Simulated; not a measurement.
# TePb2S: the cost of one run

Method: DFT PBE, scalar-relativistic, plane waves, PAW.

## (1) Starting point

Symmetry: I-42d, No. 122, tetragonal system. The conventional cell has a = 6.428 Å, b = 6.428 Å, c = 12.667 Å, α = 90.00°, β = 90.00°, γ = 90.00°. Around Te (site symmetry -4) lie 4 Pb at 2.80 Å. Pb (site symmetry 2) is surrounded by 2 S at 2.74 Å and 2 Te at 2.80 Å. S (site symmetry -4) has 4 Pb at 2.74 Å as nearest neighbours.

Coordinates:

```xyz
8
Lattice="-3.2139 3.2139 6.3333 3.2139 -3.2139 6.3333 3.2139 3.2139 -6.3333" Properties=species:S:1:pos:R:3 pbc="T T T"
Te    0.0000    0.0000    0.0000
Te    0.0000    3.2139    3.1666
Pb    1.6545    1.6069    1.5833
Pb    1.6069    4.7733   -1.5833
Pb    1.5594    1.6069    7.9166
Pb    1.6069   -1.5594    4.7500
S     0.0000    0.0000    6.3333
S     3.2139    0.0000    3.1666
```

This is candidate A: chalcopyrite type (I-42d, No. 122).

(A quick probe on a coarse mesh, which set the mesh and smearing, is not shown.)

## (3) A loose first relaxation (candidate A)

input.yaml reads:

```yaml
crystal:
  lattice:
    - [-3.2138913491, 3.2138913491, 6.3332886533]
    - [3.2138913491, -3.2138913491, 6.3332886533]
    - [3.2138913491, 3.2138913491, -6.3332886533]
  atoms:
    - { symbol: Te, position: [0.0, 0.0, 0.0] }
    - { symbol: Te, position: [0.75, 0.25, 0.5] }
    - { symbol: Pb, position: [0.375, 0.3824, 0.5074] }
    - { symbol: Pb, position: [0.6176, 0.125, 0.9926] }
    - { symbol: Pb, position: [0.875, 0.8676, 0.4926] }
    - { symbol: Pb, position: [0.1324, 0.625, 0.0074] }
    - { symbol: S, position: [0.5, 0.5, 0.0] }
    - { symbol: S, position: [0.25, 0.75, 0.5] }
basis:
  ecutwfc: 420
kpoints:
  mp_grid: { grid: [4, 4, 4] }
hamiltonian:
  xc: pbe
scf:
  occupations: { method: gaussian, width: 0.1 }
  lower_state_search: "off"
output:
  forces: true
  stress: true
  eigenvalues: true
relax:
  adjacent_minimum: "off"
  f_tol: 0.04
  max_steps: 70
  cell: { stress_tol: 0.4 }
```

On the command line:

```bash
> dft run input.yaml --threads 1 --pin off --max-ram 2560MiB --backend cpu --events-out ev --progress --plain --runs-dir out
```

Q: Estimate wall time and peak memory on 1 thread of Arm Neoverse V1, shared host.

About 2 min, with a peak of 0.63 GiB.
